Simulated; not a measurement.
# ZrRe: a trial structure relaxed

Where does ZrRe go from the start given, nickel arsenide type (P6_3/mmc, No. 194)?

Computed with an electronic-structure code (DFT PBE, scalar-relativistic, plane waves, PAW, unless a step's input says otherwise).

## 1. The starting structure

The structure is hexagonal, space group P6_3/mmc (No. 194). The conventional cell has a = 3.573 Å, b = 3.573 Å, c = 5.104 Å, α = 90.00°, β = 90.00°, γ = 120.00°. Around Zr (site symmetry -3m) lie 6 Re at 2.43 Å and 2 Zr at 2.55 Å. Around Re (site symmetry -6m2) lie 6 Zr at 2.43 Å.

As a file:

```
Zr Re
1.0
     3.57297    0.00000    0.00000
    -1.78648    3.09428    0.00000
     0.00000    0.00000    5.10424
Zr Re
2 2
Direct
  0.00000 0.00000 0.00000
  0.00000 0.00000 0.50000
  0.33333 0.66667 0.25000
  0.66667 0.33333 0.75000
```

This is candidate A: nickel arsenide type (P6_3/mmc, No. 194).

## 2. A first look at the start (candidate A)

input.yaml

```yaml
crystal:
  lattice:
    - [3.572967828, 0.0, 0.0]
    - [-1.786483914, 3.0942809059, 0.0]
    - [0.0, 0.0, 5.1042401823]
  atoms:
    - { symbol: Zr, position: [0.0, 0.0, 0.0] }
    - { symbol: Zr, position: [0.0, 0.0, 0.5] }
    - { symbol: Re, position: [0.3333333333, 0.6666666667, 0.25] }
    - { symbol: Re, position: [0.6666666667, 0.3333333333, 0.75] }
basis:
  ecutwfc: 420
kpoints:
  mp_grid: { grid: [6, 6, 4] }
hamiltonian:
  xc: pbe
scf:
  occupations: { method: gaussian, width: 0.1 }
  lower_state_search: "off"
output:
  forces: true
  stress: true
  eigenvalues: true
```

Command:

```console
$ dft run input.yaml --threads 1 --pin off --max-ram 2560MiB --backend cpu --events-out ev --progress --plain --runs-dir out
```

Output (excerpt; [...] marks lines left out):

```text
[...]
SCF converged after 6 iterations
Free energy (F): -30092.062134 eV
[...]
E sigma→0 (E₀):  -30092.051098 eV
Entropy (-TS):   -0.022072 eV (-5.518 meV/atom)
Fermi energy:    24.224529 eV
[...]
--- Forces (eV/Å), atoms counted from 1 ---
  atom   1  Zr     0.00000000    -0.00000000     0.00000000
  atom   2  Zr     0.00000000    -0.00000000     0.00000000
  atom   3  Re    -0.00000000    -0.00000000     0.00000000
  atom   4  Re     0.00000000     0.00000000     0.00000000
[...]
--- Stress (GPa, compression-positive) ---
      105.523392       0.000000       0.000000
        0.000000     105.523392      -0.000000
        0.000000      -0.000000     135.602881
  P = ⅓ Tr σ = 115.5499 GPa (1155.499 kbar)
--- Band table (eV; the first three rows and the last of 21) ---
[...]
```

Wall time 1.2 s (1 thread of Intel Xeon 6975P-C (Granite Rapids), shared host); peak memory 0.4 GiB.

The probe gives pressure 115.5 GPa, largest force 0.00 eV/Å, gap on this mesh none (metal). With stress or forces this large, a rough relaxation on a coarse mesh goes ahead of the careful one.

(Continued in part 2 of 3.)
